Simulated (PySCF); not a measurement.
# C7H11FO: excited states

Wanted: excited states for C7H11FO (`C/C=C/C(F)=C\CCO`).

Computed with PySCF 2.14.0 and routines of our own; the level stands in each step. Atoms count from 0.

1 further run of the same task is left out (it didn't finish).

### 1 The starting structure

20 atoms, charge 0, multiplicity 1; geometry from: GFN2-xTB.

### 2 Excited states: TDA CAM-B3LYP/def2-SVP

What the job is given:

```
{"job": {"kind": "states", "xc": "CAM-B3LYP", "basis": "def2-SVP", "tda": true, "soc": true, "nstates": 8, "ntriplets": 4, "nquad": 4}, "charge": 0, "multiplicity": 1}
C     -3.018650    -1.525617    -0.384044
C     -2.174081    -0.398639    -0.858424
C     -1.035594    -0.020610    -0.277195
C     -0.217484     1.074941    -0.748089
F     -0.698601     1.698810    -1.860630
C      0.923614     1.545804    -0.238845
C      1.639859     0.991800     0.948839
C      2.690412    -0.049367     0.516957
O      2.111789    -1.207202    -0.025574
H     -4.023965    -1.169944    -0.158720
H     -2.596986    -1.987420     0.505368
H     -3.108820    -2.279880    -1.165761
H     -2.532035     0.127975    -1.733401
H     -0.663663    -0.546207     0.589524
H      1.401397     2.368670    -0.751527
H      2.153103     1.798496     1.473326
H      0.944283     0.515786     1.639920
H      3.387402     0.409178    -0.199993
H      3.257779    -0.384248     1.388102
H      1.555091    -0.951649    -0.771355
```

Method: TDA CAM-B3LYP/def2-SVP excited states, vertical, gas phase, spin-orbit mean-field couplings.

Run with:

```
$ OMP_NUM_THREADS=1 python excited_run.py task.json out
```

This one command runs all jobs of the session in turn.

The program printed:

```text
coarse grid: 16600 points
cycle   1  E = -447.6365833061  dE =  1.321e+00  |g| = 7.816e-01  |ddm| = 4.640e+00
cycle   2  E = -447.6112258312  dE =  2.536e-02  |g| = 9.137e-01  |ddm| = 1.582e+00
cycle   3  E = -447.7550447996  dE = -1.438e-01  |g| = 6.914e-02  |ddm| = 8.688e-01
cycle   4  E = -447.7558609903  dE = -8.162e-04  |g| = 3.577e-02  |ddm| = 9.363e-02
cycle   5  E = -447.7561529589  dE = -2.920e-04  |g| = 1.142e-02  |ddm| = 4.515e-02
cycle   6  E = -447.7561824018  dE = -2.944e-05  |g| = 2.757e-03  |ddm| = 1.407e-02
cycle   7  E = -447.7561845663  dE = -2.164e-06  |g| = 5.487e-04  |ddm| = 3.540e-03
final grid: 160360 points
cycle   8  E = -447.8446779316  dE = -5.015e-05  |g| = 4.535e-03  |ddm| = 3.438e-02
cycle   9  E = -447.8446786053  dE = -6.737e-07  |g| = 4.623e-03  |ddm| = 9.810e-03
cycle  10  E = -447.8446828816  dE = -4.276e-06  |g| = 6.086e-04  |ddm| = 4.477e-03
cycle  11  E = -447.8446829414  dE = -5.989e-08  |g| = 1.912e-04  |ddm| = 7.602e-04
cycle  12  E = -447.8446829488  dE = -7.353e-09  |g| = 6.162e-05  |ddm| = 2.443e-04
cycle  13  E = -447.8446829498  dE = -9.721e-10  |g| = 1.391e-05  |ddm| = 7.824e-05
converged SCF energy = -447.8446829498

Singlet excitations
state   eV       nm        f     d(h-e)  d(exc)  Lambda  PR(NTO)  |dmu|/D   mu/D   main configurations
  1   6.0176   206.0   1.00790   0.801   3.249   0.817   1.084    2.316    1.980   H->L 0.91
  2   6.8974   179.8   0.15743   2.380   3.790   0.346   1.038    8.258    7.783   H-1->L 0.94
  3   7.4346   166.8   0.04910   0.384   3.340   0.679   1.977    1.452    2.009   H-2->L 0.58, H->L+1 0.29
  4   7.5689   163.8   0.00197   0.802   3.308   0.410   1.064    3.240    3.501   H->L+2 0.48, H->L+3 0.32
  5   7.7308   160.4   0.03657   0.617   3.275   0.552   2.003                     H->L+1 0.42, H-2->L 0.17, H-4->L 0.11
  6   7.7976   159.0   0.00656   0.136   2.973   0.504   1.370                     H-4->L 0.65, H-3->L 0.11, H->L+1 0.08
  7   8.0991   153.1   0.01753   0.544   3.304   0.478   1.563                     H->L+4 0.43, H->L+3 0.24, H-1->L+1 0.09
  8   8.1516   152.1   0.01327   1.416   3.434   0.377   1.075                     H-3->L 0.52, H-5->L 0.24, H-4->L 0.12

Triplet excitations (Tamm-Dancoff)
state   eV     d(h-e)  d(exc)  Lambda  PR(NTO)   main configurations
  1   3.1486   0.199   2.688   0.824   1.092   H->L 0.92
  2   5.0592   0.076   2.139   0.716   1.770   H-2->L 0.63, H->L+5 0.14
  3   6.6891   2.770   3.850   0.346   1.044   H-1->L 0.92
  4   7.2759   0.499   3.301   0.532   1.515   H->L+1 0.59, H-2->L 0.15, H->L+4 0.09
S1 - T1 = 2.8690 eV

Spin-orbit couplings |<S|Hso|T>| (cm-1)
             T1       T2       T3       T4
S0        0.289    0.510    5.990   13.184
S1        0.560    0.897    1.628    0.880
S2        1.052    2.551    2.904    0.779
S3        0.438    0.612    1.609    0.542
S4        3.528    4.513    0.874    2.687
S5        1.847    4.164    4.974    3.086
S6        3.719    9.406    7.036    6.867
S7        1.965    2.660    1.040    1.730
S8       11.910   16.924   23.913    8.944
T1 sublevels (cm-1): 0.000 0.004 0.004   radiative rates (1/s): 0.759 4.34 1.05
```

Wall time 42 s (1 thread of AMD EPYC 9B14, shared host); peak memory 0.92 GiB.

In short:

```
  quantity    value
S1 less T1  2.87 eV
```

Orbitals, density, ELF and potential are computed afterwards from the orbital file.

Frontier orbitals at CAM-B3LYP/def2-SVP, with the share of their density that lies nearest to each atom:

```
orbital  energy (eV)                                   lies on
   HOMO        -7.68  C5 26 %; C1 19 %; C2, C3 about 13 % each
   LUMO         0.31  C1 26 %; C5 20 %; C2, C3 about 13 % each
```

ELF in a plane through or near 8 of the atoms.

Values, 10 rows by 14 columns:
```
0.00 0.00 0.00 0.00 0.00 0.00 0.00 0.00 0.00 0.00 0.00 0.00 0.00 0.00
0.00 0.00 0.00 0.00 0.00 0.00 0.00 0.00 0.00 0.00 0.00 0.00 0.00 0.00
0.00 0.00 0.00 0.59 0.16 0.03 0.02 0.00 0.00 0.05 0.09 0.00 0.00 0.00
0.00 0.00 0.16 0.99 0.94 0.29 0.42 0.04 0.01 0.59 0.75 0.12 0.01 0.00
0.00 0.00 0.01 0.29 0.14 0.39 0.02 0.82 0.43 0.20 0.15 0.61 0.03 0.00
0.00 0.00 0.01 0.10 0.34 0.54 0.19 0.65 0.37 0.27 0.73 0.48 0.07 0.00
0.00 0.00 0.00 0.00 0.12 0.70 0.88 0.22 0.07 0.85 0.89 0.00 0.00 0.00
0.00 0.00 0.00 0.00 0.95 1.00 0.05 0.77 0.54 0.03 0.44 0.00 0.00 0.00
0.00 0.00 0.00 0.00 0.06 0.32 0.01 0.47 0.18 0.00 0.00 0.00 0.00 0.00
0.00 0.00 0.00 0.00 0.00 0.00 0.00 0.00 0.00 0.00 0.00 0.00 0.00 0.00
```
The map spans 13.4 Å across and 10.0 Å up, centred on the molecule. Atoms in the plane (x, y in Å): C0 (3.3, 0.6), C1 (2.3, -0.4), C2 (1.0, -0.3), C3 (0.0, -1.3), C5 (-1.3, -1.2), C7 (-2.6, 0.8), H14 (-1.9, -2.1), H18 (-3.2, 1.6).

On the surface of density 0.002 e/bohr³ the electrostatic potential runs from -1.58 V near O8 to 1.35 V near H19.

### 3 Excited states: TDA KT2/def2-SVP in benzene

Settings changed since step 2:

```diff
@@ -1,2 +1,2 @@
-{"job": {"kind": "states", "xc": "CAM-B3LYP", "basis": "def2-SVP", "tda": true, "soc": true, "nstates": 8, "ntriplets": 4, "nquad": 4}, "charge": 0, "multiplicity": 1}
+{"job": {"kind": "states", "xc": "KT2", "basis": "def2-SVP", "tda": true, "soc": true, "nstates": 8, "ntriplets": 4, "nquad": 4, "solvent": "benzene", "scf": {"conv": 1e-08}}, "charge": 0, "multiplicity": 1}
 C     -3.018650    -1.525617    -0.384044
```

Level: TDA KT2/def2-SVP excited states, vertical, IEF-PCM benzene (non-equilibrium response), spin-orbit mean-field couplings.

The program printed:

```text
final grid: 160360 points
cycle   1  E = -455.0391306197  dE =  9.600e-01  |g| = 9.533e-01  |ddm| = 4.767e+00
cycle   2  E = -454.6821194390  dE =  3.570e-01  |g| = 1.645e+00  |ddm| = 3.211e+00
cycle   3  E = -455.2155362964  dE = -5.334e-01  |g| = 2.113e-01  |ddm| = 2.393e+00
cycle   4  E = -455.2258675709  dE = -1.033e-02  |g| = 7.225e-02  |ddm| = 3.226e-01
cycle   5  E = -455.2265259798  dE = -6.584e-04  |g| = 5.253e-02  |ddm| = 1.306e-01
cycle   6  E = -455.2273014460  dE = -7.755e-04  |g| = 1.060e-02  |ddm| = 6.925e-02
cycle   7  E = -455.2273291139  dE = -2.767e-05  |g| = 4.263e-03  |ddm| = 1.674e-02
cycle   8  E = -455.2273339517  dE = -4.838e-06  |g| = 1.121e-03  |ddm| = 5.344e-03
cycle   9  E = -455.2273342341  dE = -2.823e-07  |g| = 3.692e-04  |ddm| = 1.606e-03
cycle  10  E = -455.2273342691  dE = -3.506e-08  |g| = 6.949e-05  |ddm| = 5.484e-04
cycle  11  E = -455.2273342699  dE = -8.064e-10  |g| = 4.636e-05  |ddm| = 1.655e-04
converged SCF energy = -455.2273342699

Singlet excitations
state   eV       nm        f     d(h-e)  d(exc)  Lambda  PR(NTO)  |dmu|/D   mu/D   main configurations
  1   4.5339   273.5   0.13441   2.976   4.042   0.532   1.012   10.183    9.752   H-1->L 0.69, H->L 0.30
  2   5.4575   227.2   0.87570   1.244   3.522   0.678   1.088    2.988    2.544   H->L 0.56, H-1->L 0.27
  3   6.1613   201.2   0.14309   0.825   3.549   0.709   1.847    2.400    2.861   H-2->L 0.52, H->L+1 0.38
  4   6.1931   200.2   0.04085   2.665   4.132   0.323   1.109    9.177    8.795   H-3->L 0.91
  5   6.6361   186.8   0.04790   1.028   3.826   0.538   1.126                     H->L+2 0.69, H->L+1 0.16
  6   6.7226   184.4   0.05291   1.963   3.861   0.610   1.312                     H->L+2 0.29, H->L+3 0.25, H->L+1 0.24
  7   6.8743   180.4   0.00296   0.644   3.253   0.509   1.022                     H-4->L 0.98
  8   7.0465   176.0   0.02947   2.151   4.431   0.446   1.099                     H->L+4 0.84

Triplet excitations (Tamm-Dancoff)
state   eV     d(h-e)  d(exc)  Lambda  PR(NTO)   main configurations
  1   3.0542   0.355   2.984   0.833   1.023   H->L 0.96
  2   4.5536   3.050   4.035   0.409   1.002   H-1->L 0.97
  3   5.0313   0.146   2.464   0.763   1.342   H-2->L 0.84
  4   6.0318   2.948   4.130   0.313   1.082   H-3->L 0.94
S1 - T1 = 1.4796 eV

Spin-orbit couplings |<S|Hso|T>| (cm-1)
             T1       T2       T3       T4
S0        0.523    3.558    0.861    4.919
S1        1.337    0.548    3.478   37.192
S2        2.042    8.766    2.045    9.615
S3        1.729    8.427    1.097    3.518
S4        7.980   37.377    4.985    2.700
S5        1.581    1.953    2.350    1.386
S6        3.538    3.543    2.016    1.236
S7       11.860    6.341   25.527   10.214
S8        3.253    1.605    6.300    1.882
T1 sublevels (cm-1): 0.000 0.005 0.005   radiative rates (1/s): 0.853 0.482 0.123
```

Wall time 25 s (1 thread of AMD EPYC 9B14, shared host); peak memory 0.88 GiB.

From this job:

```
  quantity    value
S1 less T1  1.48 eV
```

### 4 Excited states: TDA CAM-B3LYP/def2-SVP

Settings changed since step 3:

```diff
@@ -1,2 +1,2 @@
-{"job": {"kind": "states", "xc": "KT2", "basis": "def2-SVP", "tda": true, "soc": true, "nstates": 8, "ntriplets": 4, "nquad": 4, "solvent": "benzene", "scf": {"conv": 1e-08}}, "charge": 0, "multiplicity": 1}
+{"job": {"kind": "states", "xc": "CAM-B3LYP", "basis": "def2-SVP", "tda": true, "soc": true, "nstates": 8, "ntriplets": 4, "nquad": 4}, "charge": 0, "multiplicity": 1}
 C     -3.018650    -1.525617    -0.384044
```

Method: TDA CAM-B3LYP/def2-SVP excited states, vertical, gas phase, spin-orbit mean-field couplings.

The program printed:

```text
coarse grid: 16600 points
cycle   1  E = -447.6365833061  dE =  1.321e+00  |g| = 7.816e-01  |ddm| = 4.640e+00
cycle   2  E = -447.6112258312  dE =  2.536e-02  |g| = 9.137e-01  |ddm| = 1.582e+00
cycle   3  E = -447.7550447996  dE = -1.438e-01  |g| = 6.914e-02  |ddm| = 8.688e-01
cycle   4  E = -447.7558609903  dE = -8.162e-04  |g| = 3.577e-02  |ddm| = 9.363e-02
cycle   5  E = -447.7561529589  dE = -2.920e-04  |g| = 1.142e-02  |ddm| = 4.515e-02
cycle   6  E = -447.7561824018  dE = -2.944e-05  |g| = 2.757e-03  |ddm| = 1.407e-02
cycle   7  E = -447.7561845663  dE = -2.164e-06  |g| = 5.487e-04  |ddm| = 3.540e-03
final grid: 160360 points
cycle   8  E = -447.8446779316  dE = -5.015e-05  |g| = 4.535e-03  |ddm| = 3.438e-02
cycle   9  E = -447.8446786053  dE = -6.737e-07  |g| = 4.623e-03  |ddm| = 9.810e-03
cycle  10  E = -447.8446828816  dE = -4.276e-06  |g| = 6.086e-04  |ddm| = 4.477e-03
cycle  11  E = -447.8446829414  dE = -5.989e-08  |g| = 1.912e-04  |ddm| = 7.602e-04
cycle  12  E = -447.8446829488  dE = -7.350e-09  |g| = 6.162e-05  |ddm| = 2.443e-04
cycle  13  E = -447.8446829498  dE = -9.721e-10  |g| = 1.391e-05  |ddm| = 7.824e-05
converged SCF energy = -447.8446829498

Singlet excitations
state   eV       nm        f     d(h-e)  d(exc)  Lambda  PR(NTO)  |dmu|/D   mu/D   main configurations
  1   6.0176   206.0   1.00790   0.801   3.249   0.817   1.084    2.316    1.980   H->L 0.91
  2   6.8974   179.8   0.15743   2.380   3.790   0.346   1.038    8.258    7.783   H-1->L 0.94
  3   7.4346   166.8   0.04910   0.384   3.340   0.679   1.977    1.452    2.009   H-2->L 0.58, H->L+1 0.29
  4   7.5689   163.8   0.00197   0.802   3.308   0.410   1.064    3.240    3.501   H->L+2 0.48, H->L+3 0.32
  5   7.7308   160.4   0.03657   0.617   3.275   0.552   2.003                     H->L+1 0.42, H-2->L 0.17, H-4->L 0.11
  6   7.7976   159.0   0.00656   0.136   2.973   0.504   1.370                     H-4->L 0.65, H-3->L 0.11, H->L+1 0.08
  7   8.0991   153.1   0.01753   0.544   3.304   0.478   1.563                     H->L+4 0.43, H->L+3 0.24, H-1->L+1 0.09
  8   8.1516   152.1   0.01327   1.416   3.434   0.377   1.075                     H-3->L 0.52, H-5->L 0.24, H-4->L 0.12

Triplet excitations (Tamm-Dancoff)
state   eV     d(h-e)  d(exc)  Lambda  PR(NTO)   main configurations
  1   3.1486   0.199   2.688   0.824   1.092   H->L 0.92
  2   5.0592   0.076   2.139   0.716   1.770   H-2->L 0.63, H->L+5 0.14
  3   6.6891   2.770   3.850   0.346   1.044   H-1->L 0.92
  4   7.2759   0.499   3.301   0.532   1.515   H->L+1 0.59, H-2->L 0.15, H->L+4 0.09
S1 - T1 = 2.8690 eV

Spin-orbit couplings |<S|Hso|T>| (cm-1)
             T1       T2       T3       T4
S0        0.289    0.510    5.990   13.184
S1        0.560    0.897    1.628    0.880
S2        1.052    2.551    2.904    0.779
S3        0.438    0.612    1.609    0.542
S4        3.528    4.513    0.874    2.687
S5        1.847    4.164    4.974    3.086
S6        3.719    9.406    7.036    6.867
S7        1.965    2.660    1.040    1.730
S8       11.910   16.924   23.913    8.944
T1 sublevels (cm-1): 0.000 0.004 0.004   radiative rates (1/s): 0.759 4.34 1.05
```

Wall time 32 s (1 thread of AMD EPYC 9B14, shared host); peak memory 0.94 GiB.

From this job:

```
  quantity    value
S1 less T1  2.87 eV
```

### 5 Excited states: TDA CAM-B3LYP/def2-SVP in dimethylsulfoxide

Settings changed since step 4:

```diff
@@ -1,2 +1,2 @@
-{"job": {"kind": "states", "xc": "CAM-B3LYP", "basis": "def2-SVP", "tda": true, "soc": true, "nstates": 8, "ntriplets": 4, "nquad": 4}, "charge": 0, "multiplicity": 1}
+{"job": {"kind": "states", "xc": "CAM-B3LYP", "basis": "def2-SVP", "tda": true, "soc": true, "nstates": 1, "ntriplets": 4, "nquad": 4, "solvent": "dimethylsulfoxide"}, "charge": 0, "multiplicity": 1}
 C     -3.018650    -1.525617    -0.384044
```

Method: TDA CAM-B3LYP/def2-SVP excited states, vertical, IEF-PCM dimethylsulfoxide (non-equilibrium response), spin-orbit mean-field couplings.

The program printed:

```text
coarse grid: 16600 points
cycle   1  E = -447.6516267371  dE =  1.306e+00  |g| = 7.650e-01  |ddm| = 4.640e+00
cycle   2  E = -447.6347759069  dE =  1.685e-02  |g| = 8.671e-01  |ddm| = 1.410e+00
cycle   3  E = -447.7637217433  dE = -1.289e-01  |g| = 6.059e-02  |ddm| = 7.576e-01
cycle   4  E = -447.7643976490  dE = -6.759e-04  |g| = 2.890e-02  |ddm| = 7.858e-02
cycle   5  E = -447.7645856474  dE = -1.880e-04  |g| = 9.123e-03  |ddm| = 3.455e-02
cycle   6  E = -447.7646032696  dE = -1.762e-05  |g| = 2.241e-03  |ddm| = 1.033e-02
cycle   7  E = -447.7646046626  dE = -1.393e-06  |g| = 4.991e-04  |ddm| = 2.754e-03
final grid: 160360 points
cycle   8  E = -447.8530493708  dE = -5.058e-05  |g| = 4.488e-03  |ddm| = 3.439e-02
cycle   9  E = -447.8530502637  dE = -8.929e-07  |g| = 4.476e-03  |ddm| = 9.453e-03
cycle  10  E = -447.8530542571  dE = -3.993e-06  |g| = 5.782e-04  |ddm| = 4.122e-03
cycle  11  E = -447.8530543121  dE = -5.493e-08  |g| = 1.764e-04  |ddm| = 6.793e-04
cycle  12  E = -447.8530543186  dE = -6.554e-09  |g| = 4.431e-05  |ddm| = 2.164e-04
cycle  13  E = -447.8530543191  dE = -5.009e-10  |g| = 1.052e-05  |ddm| = 5.456e-05
converged SCF energy = -447.8530543191

Singlet excitations
state   eV       nm        f     d(h-e)  d(exc)  Lambda  PR(NTO)  |dmu|/D   mu/D   main configurations
  1   5.7963   213.9   1.20131   0.510   3.154   0.838   1.079    1.591    1.578   H->L 0.95

Triplet excitations (Tamm-Dancoff)
state   eV     d(h-e)  d(exc)  Lambda  PR(NTO)   main configurations
  1   3.1673   0.175   2.686   0.830   1.092   H->L 0.92
  2   5.0942   0.068   2.131   0.705   1.800   H-2->L 0.61, H->L+5 0.13
  3   6.8450   2.711   3.837   0.352   1.062   H-1->L 0.91
  4   7.3548   0.534   3.265   0.559   1.584   H->L+1 0.49, H-2->L 0.19, H->L+4 0.11
S1 - T1 = 2.6289 eV

Spin-orbit couplings |<S|Hso|T>| (cm-1)
             T1       T2       T3       T4
S0        0.239    0.388    4.910    4.859
S1        0.378    0.597    1.541    0.854
T1 sublevels (cm-1): 0.000 0.000 0.000   radiative rates (1/s): 0.26 0.0218 1.36
```

Run time: 29 s. Hardware: 1 thread of AMD EPYC 9B14, shared host; peak memory 0.91 GiB.

Key values:

```
  quantity    value
S1 less T1  2.63 eV
```

### 6 Excited states: TDA revPBE/jun-cc-pV(D+d)Z

Settings changed since step 5:

```diff
@@ -1,2 +1,2 @@
-{"job": {"kind": "states", "xc": "CAM-B3LYP", "basis": "def2-SVP", "tda": true, "soc": true, "nstates": 1, "ntriplets": 4, "nquad": 4, "solvent": "dimethylsulfoxide"}, "charge": 0, "multiplicity": 1}
+{"job": {"kind": "states", "xc": "revPBE", "basis": "jun-cc-pV(D+d)Z", "tda": true, "soc": true, "nstates": 8, "ntriplets": 4, "nquad": 4}, "charge": 0, "multiplicity": 1}
 C     -3.018650    -1.525617    -0.384044
```

Method: TDA revPBE/jun-cc-pV(D+d)Z excited states, vertical, gas phase, spin-orbit mean-field couplings.

The program printed:

```text
coarse grid: 16600 points
cycle   1  E = -448.1164055233  dE =  9.685e-01  |g| = 8.458e-01  |ddm| = 6.302e+00
cycle   2  E = -447.7271707759  dE =  3.892e-01  |g| = 1.603e+00  |ddm| = 3.893e+00
cycle   3  E = -448.2621278499  dE = -5.350e-01  |g| = 2.403e-01  |ddm| = 2.992e+00
cycle   4  E = -448.2751766073  dE = -1.305e-02  |g| = 6.624e-02  |ddm| = 4.122e-01
cycle   5  E = -448.2760124695  dE = -8.359e-04  |g| = 3.008e-02  |ddm| = 1.458e-01
cycle   6  E = -448.2761632372  dE = -1.508e-04  |g| = 1.760e-02  |ddm| = 6.342e-02
cycle   7  E = -448.2762433860  dE = -8.015e-05  |g| = 4.694e-03  |ddm| = 3.470e-02
cycle   8  E = -448.2762485984  dE = -5.212e-06  |g| = 1.586e-03  |ddm| = 9.387e-03
final grid: 160360 points
cycle   9  E = -448.2932150404  dE = -8.615e-05  |g| = 1.964e-02  |ddm| = 2.055e-01
cycle  10  E = -448.2930315596  dE =  1.835e-04  |g| = 3.456e-02  |ddm| = 7.115e-02
cycle  11  E = -448.2933032618  dE = -2.717e-04  |g| = 5.525e-03  |ddm| = 4.732e-02
cycle  12  E = -448.2933104714  dE = -7.210e-06  |g| = 1.560e-03  |ddm| = 9.004e-03
cycle  13  E = -448.2933110672  dE = -5.958e-07  |g| = 5.800e-04  |ddm| = 3.569e-03
cycle  14  E = -448.2933111480  dE = -8.080e-08  |g| = 1.409e-04  |ddm| = 9.285e-04
cycle  15  E = -448.2933111524  dE = -4.465e-09  |g| = 6.751e-05  |ddm| = 3.146e-04
cycle  16  E = -448.2933111536  dE = -1.151e-09  |g| = 1.485e-05  |ddm| = 1.075e-04
cycle  17  E = -448.2933111536  dE = -4.889e-11  |g| = 5.155e-06  |ddm| = 4.037e-05
converged SCF energy = -448.2933111536

Singlet excitations
state   eV       nm        f     d(h-e)  d(exc)  Lambda  PR(NTO)  |dmu|/D   mu/D   main configurations
  1   4.4909   276.1   0.09855   2.947   4.127   0.511   1.018    9.124    8.703   H-1->L 0.72, H->L 0.27
  2   5.0630   244.9   0.01382   2.334   5.029   0.334   1.022    8.933    8.741   H->L+1 0.97
  3   5.1723   239.7   0.16595   1.990   5.252   0.409   1.143    8.050    8.079   H->L+2 0.77, H->L 0.12
  4   5.4509   227.5   0.14982   0.239   4.458   0.448   1.254    0.510    1.056   H->L+3 0.50, H->L 0.16, H->L+2 0.12
  5   5.5351   224.0   0.23971   0.332   4.472   0.468   1.236                     H->L+3 0.48, H->L 0.19
  6   5.6564   219.2   0.05919   1.011   4.986   0.360   1.071                     H->L+4 0.91
  7   5.7353   216.2   0.00643   0.620   4.965   0.422   1.218                     H->L+5 0.90, H-2->L 0.09
  8   5.9486   208.4   0.01563   0.356   5.271   0.340   1.120                     H->L+6 0.93

Triplet excitations (Tamm-Dancoff)
state   eV     d(h-e)  d(exc)  Lambda  PR(NTO)   main configurations
  1   3.0497   0.324   3.043   0.827   1.020   H->L 0.96
  2   4.5006   3.006   4.088   0.403   1.004   H-1->L 0.97
  3   4.9670   0.240   2.737   0.700   1.528   H-2->L 0.77
  4   5.0218   2.264   4.914   0.337   1.050   H->L+1 0.97
S1 - T1 = 1.4412 eV

Spin-orbit couplings |<S|Hso|T>| (cm-1)
             T1       T2       T3       T4
S0        0.574    3.164    1.289    1.062
S1        1.280    0.550    2.885    1.091
S2        1.187    0.620    1.013    0.166
S3        1.566    2.225    0.670    0.338
S4        0.475    4.564    1.847    0.676
S5        0.750    4.661    0.988    0.743
S6        2.447    3.198    0.813    0.566
S7        1.335    2.339    0.553    0.846
S8        1.922    1.133    1.328    1.084
T1 sublevels (cm-1): 0.000 0.000 0.001   radiative rates (1/s): 1.57 0.0302 0.198
```

Run time: 57 s. Hardware: 1 thread of AMD EPYC 9B14, shared host; peak memory 0.81 GiB.

Key values:

```
  quantity    value
S1 less T1  1.44 eV
```

### 7 Results

```
                                                                  quantity               value
                               S1 less T1 (step 2, TDA CAM-B3LYP/def2-SVP)             2.87 eV
potential on the surface of density 0.002 e/bohr³, 1st and 99th percentile  -1.58 V and 1.35 V
                          S1 less T1 (step 3, TDA KT2/def2-SVP in benzene)             1.48 eV
                               S1 less T1 (step 4, TDA CAM-B3LYP/def2-SVP)             2.87 eV
          S1 less T1 (step 5, TDA CAM-B3LYP/def2-SVP in dimethylsulfoxide)             2.63 eV
                           S1 less T1 (step 6, TDA revPBE/jun-cc-pV(D+d)Z)             1.44 eV
```

**Reading.** In steps 2, 4, the number of triplets below S1 is 2, and the largest singlet-triplet spin-orbit coupling is S8–T3, 23.91 cm⁻¹. In step 3 hole and electron of S1 lie 3.0 Å apart, a charge-transfer state, which a functional without long-range exact exchange places too low; S1, its gap to T1 and the count of triplets below it are unsure. In step 3, the number of triplets below S1 is 1, and the largest singlet-triplet spin-orbit coupling is S4–T2, 37.38 cm⁻¹. In step 5, the number of triplets below S1 is 2, and the largest singlet-triplet spin-orbit coupling is S0–T3, 4.91 cm⁻¹. In step 6 hole and electron of S1 lie 2.9 Å apart, a charge-transfer state, which a functional without long-range exact exchange places too low; S1, its gap to T1 and the count of triplets below it are unsure. In step 6, the number of triplets below S1 is 1, and the largest singlet-triplet spin-orbit coupling is S5–T2, 4.66 cm⁻¹.
